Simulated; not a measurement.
# AlC4: one candidate of a structure search

Where does this trial cell of AlC4 go when cell and atoms are let free?

Method: DFT PBE, scalar-relativistic, plane waves, PAW.

## (1) The structure to begin with

It takes space group I4/m (No. 87, tetragonal). Conventional cell: a = 5.720 Å, b = 5.720 Å, c = 3.563 Å, α = 90.00°, β = 90.00°, γ = 90.00°. Al (site symmetry 4/m) has 12 C at 2.54 to 2.56 Å as nearest neighbours. Around C (site symmetry m) lie 3 Al at 2.54 to 2.56 Å and 9 C at 2.54 to 2.56 Å.

As a file:

```cif
data_structure
_symmetry_space_group_name_H-M 'I4/m'
_symmetry_Int_Tables_number 87
_cell_length_a 5.7204
_cell_length_b 5.7204
_cell_length_c 3.5627
_cell_angle_alpha 90.000
_cell_angle_beta 90.000
_cell_angle_gamma 90.000
_cell_volume 116.58
loop_
_atom_site_label
_atom_site_type_symbol
_atom_site_symmetry_multiplicity
_atom_site_Wyckoff_symbol
_atom_site_fract_x
_atom_site_fract_y
_atom_site_fract_z
_atom_site_occupancy
Al1 Al 2 a 0.00000 0.00000 0.00000 1
C1 C 8 h 0.20000 0.60000 0.00000 1
```

Recipe of the guess: species swapped into a database cell of YbAu4 (I4/m, No. 87), with Al on the Yb sites and C on the Au sites. Its size is a rough estimate.

## (2) Probe: one point on a coarse mesh

File input.yaml:

```yaml
crystal:
  lattice:
    - [-2.86018776, 2.86018776, 1.78136011]
    - [2.86018776, -2.86018776, 1.78136011]
    - [2.86018776, 2.86018776, -1.78136011]
  atoms:
    - { symbol: Al, position: [0.0, 0.0, 0.0] }
    - { symbol: C, position: [0.40000001, 0.20000001, 0.60000002] }
    - { symbol: C, position: [0.20000001, 0.59999999, 0.8] }
    - { symbol: C, position: [0.59999999, 0.79999999, 0.39999998] }
    - { symbol: C, position: [0.79999999, 0.40000001, 0.2] }
basis:
  ecutwfc: 420
kpoints:
  mp_grid: { grid: [6, 6, 6] }
hamiltonian:
  xc: pbe
scf:
  occupations: { method: gaussian, width: 0.1 }
  lower_state_search: "off"
output:
  forces: true
  stress: true
  eigenvalues: true
```

Command:

```sh
dft run input.yaml --threads 1 --pin off --max-ram 2560MiB --backend cpu --events-out ev --progress --plain --runs-dir out
```

What it wrote, shortened:

```text
[...]
SCF converged after 6 iterations
Free energy (F): -1523.528016 eV
[...]
E sigma→0 (E₀):  -1523.519541 eV
Entropy (-TS):   -0.016950 eV (-3.390 meV/atom)
Fermi energy:    6.026668 eV
[...]
--- Forces (eV/Å), atoms counted from 1 ---
  atom   1  Al    -0.00000000     0.00000000     0.00000000
  atom   2  C     -0.05066128    -0.18187319     0.00000000
  atom   3  C      0.18187319    -0.05066128     0.00000000
  atom   4  C      0.05066128     0.18187319    -0.00000000
  atom   5  C     -0.18187319     0.05066128    -0.00000000
[...]
--- Stress (GPa, compression-positive) ---
      -27.787175      -0.000000       0.000000
        0.000000     -27.787175      -0.000000
        0.000000      -0.000000     -25.868951
  P = ⅓ Tr σ = -27.1478 GPa (-271.478 kbar)
--- Band table (eV; the first three rows and the last of 36) ---
  k-point 0: bands = ["-7.9472", "-1.7922", "-1.6205", "-1.6205", "1.6927", "3.8553", "4.2630", "4.2630", "4.9367", "4.9367", "5.3205", "6.7920", "6.9982", "7.5341", "8.8380"]
[...]
```

It took 1.5 s on 1 thread of Arm Neoverse V2, shared host; peak memory 0.3 GiB.

Read-out: pressure -27.1 GPa, largest force 0.19 eV/Å, gap on this mesh none (metal). A cheap, loose relaxation comes first.

## (3) Spin check on a coarse mesh

File input.yaml:

```yaml
crystal:
  lattice:
    - [-2.86018776, 2.86018776, 1.78136011]
    - [2.86018776, -2.86018776, 1.78136011]
    - [2.86018776, 2.86018776, -1.78136011]
  atoms:
    - { symbol: Al, position: [0.0, 0.0, 0.0] }
    - { symbol: C, position: [0.40000001, 0.20000001, 0.60000002], spin: 1.0 }
    - { symbol: C, position: [0.20000001, 0.59999999, 0.8], spin: 1.0 }
    - { symbol: C, position: [0.59999999, 0.79999999, 0.39999998], spin: 1.0 }
    - { symbol: C, position: [0.79999999, 0.40000001, 0.2], spin: 1.0 }
basis:
  ecutwfc: 420
kpoints:
  mp_grid: { grid: [6, 6, 6] }
hamiltonian:
  xc: pbe
scf:
  occupations: { method: gaussian, width: 0.1 }
  lower_state_search: "off"
output:
  forces: true
  stress: true
  eigenvalues: true
  populations: true
magnetization:
  spin_polarized: true
```

Command:

```sh
dft run input.yaml --threads 1 --pin off --max-ram 2560MiB --backend cpu --events-out ev --progress --plain --runs-dir out
```

What it wrote, shortened:

```text
[...]
SCF converged after 17 iterations
Magnetization: 0.0000 μB (9.5000 up, 9.5000 down)
Absolute magnetization: 0.0000 μB (∫|ρ↑−ρ↓|, with the PAW one-centre terms)
Spin contamination: 0.0000 ħ² per cell (⟨S²⟩ above its minimum at these occupations)
[...]
  k-point 0 ↑: bands = ["-7.9472", "-1.7922", "-1.6205", "-1.6205", "1.6926", "3.8553", "4.2630", "4.2630", "4.9367", "4.9367", "5.3204", "6.7920", "6.9982", "7.5341", "8.8380", "8.8380", "9.0706"]
[...]
--- Löwdin populations: 5 sites ---
  site symbol       q [e]    m [muB]
     0     Al      2.2163    -0.0000
     1      C      4.1690     0.0000
     2      C      4.1690     0.0000
     3      C      4.1690     0.0000
     4      C      4.1690     0.0000
  spilling = 0.005660 (of n_electrons = 19.000000)
```

Run time: 7.2 s. Hardware: 1 thread of Arm Neoverse V2, shared host; peak memory 0.33 GiB.

Per atom:

| atom | Löwdin electrons |
| --- | --- |
| Al1 | 2.22 |
| C2 | 4.17 |
| C3 | 4.17 |
| C4 | 4.17 |
| C5 | 4.17 |

The same cell is solved with trial moments on C. The largest site moment that stays is 0.00 μB and the cell's total 0.00 μB. The workflow keeps spin only above 0.25 μB on a site, so the next run goes without spin.

(Part 1 of 3 ends here.)
